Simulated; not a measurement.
# CH7ClKSi2: the cost of one run

The runs use an electronic-structure code; RKS SPW92 (LDA)/def2-SVP.

**1. Where the work starts**

SMILES `C[SiH]([SiH3])Cl`, 11 atoms, charge 0, spin multiplicity 1.

Atoms are counted from 1 here; the program's logs count them from 0.

Bond lengths: C1–Si2 1.884 Å, C1–H5 1.109 Å, C1–H6 1.108 Å, C1–H7 1.110 Å, Si2–Si3 2.352 Å, Si2–Cl4 2.102 Å, Si2–H8 1.506 Å, Si3–H9 1.505 Å, Si3–H10 1.508 Å, Si3–H11 1.504 Å. Angles: Si2–C1–H5 110.6°, Si2–C1–H6 110.9°, Si2–C1–H7 109.7°, H5–C1–H6 108.5°, H5–C1–H7 108.4°, H6–C1–H7 108.5°, C1–Si2–Si3 112.1°, C1–Si2–Cl4 109.2°, C1–Si2–H8 110.4°, Si3–Si2–Cl4 106.9°, Si3–Si2–H8 110.5°, Cl4–Si2–H8 107.5°, Si2–Si3–H9 109.6°, Si2–Si3–H10 109.8°, Si2–Si3–H11 111.0°, H9–Si3–H10 108.5°, H9–Si3–H11 109.1°, H10–Si3–H11 108.8°.

Coordinates:

```
C    -0.8573    1.5113   -0.1810
Si   -0.2859   -0.1904   -0.7519
Si    1.1855   -1.1926    0.7844
Cl   -1.9522   -1.4602   -0.9190
H    -1.3360    1.4484    0.8170
H    -1.5864    1.9440   -0.8946
H     0.0143    2.1948   -0.1088
H     0.3528   -0.1012   -2.1125
H     0.5192   -1.2908    2.1309
H     2.4286   -0.3503    0.9266
H     1.5828   -2.5699    0.3294
```

This geometry comes from a loose relaxation at PBE in a small basis, which is not shown.

**4. Plan of the scan**

The probe is moved over the molecule's main plane (x and y are the axes of that plane, centred on the molecule).

- x of the probe's K atom: 19 values from −6.3 to 6.3 Å
- y of the probe's K atom: 19 values from −6.3 to 6.3 Å

Nothing else is relaxed (molecule and probe rigid). Energies count from molecule and probe far apart, each relaxed in its own basis (no counterpoise correction). Points are written as (first, second).

The probe K+ moves over a plane: the molecule's main plane. The molecule is turned into the frame of its main axes, as the inputs below show.

(The set-up runs are not shown.)

**5. Grid point (4.2 Å, −6.3 Å)**

Input file input.yaml:

```yaml
crystal:
  periodic: [false, false, false]
  atoms:
    - { symbol: C, position_ang: [-0.97442, 1.582556, 0.209409] }
    - { symbol: Si, position_ang: [-0.109733, 0.105392, -0.522963] }
    - { symbol: Si, position_ang: [2.113068, -0.058279, 0.14936] }
    - { symbol: Cl, position_ang: [-1.028916, -1.629669, 0.164194] }
    - { symbol: H, position_ang: [-0.900921, 1.567961, 1.31711] }
    - { symbol: H, position_ang: [-2.04877, 1.583388, -0.07223] }
    - { symbol: H, position_ang: [-0.511688, 2.522084, -0.163356] }
    - { symbol: H, position_ang: [-0.230821, 0.113206, -2.025352] }
    - { symbol: H, position_ang: [2.16121, -0.129385, 1.654487] }
    - { symbol: H, position_ang: [2.913879, 1.139877, -0.298864] }
    - { symbol: H, position_ang: [2.743246, -1.302771, -0.417659] }
    - { symbol: K, position_ang: [4.2, -6.3, 0.0] }
total_charge: 1
basis:
  gaussian: { orbitals: def2-SVP }
hamiltonian:
  xc: lda
output:
  forces: true
```

Launch:

```console
> dft run input.yaml --threads 1 --pin off --max-ram 2560MiB --backend cpu --events-out ev --progress --plain --runs-dir out
```

What time and memory should one allow on 1 thread of AMD EPYC 9R45 (Zen 5), shared host?

About 1.2 s, with a peak of 0.19 GiB.
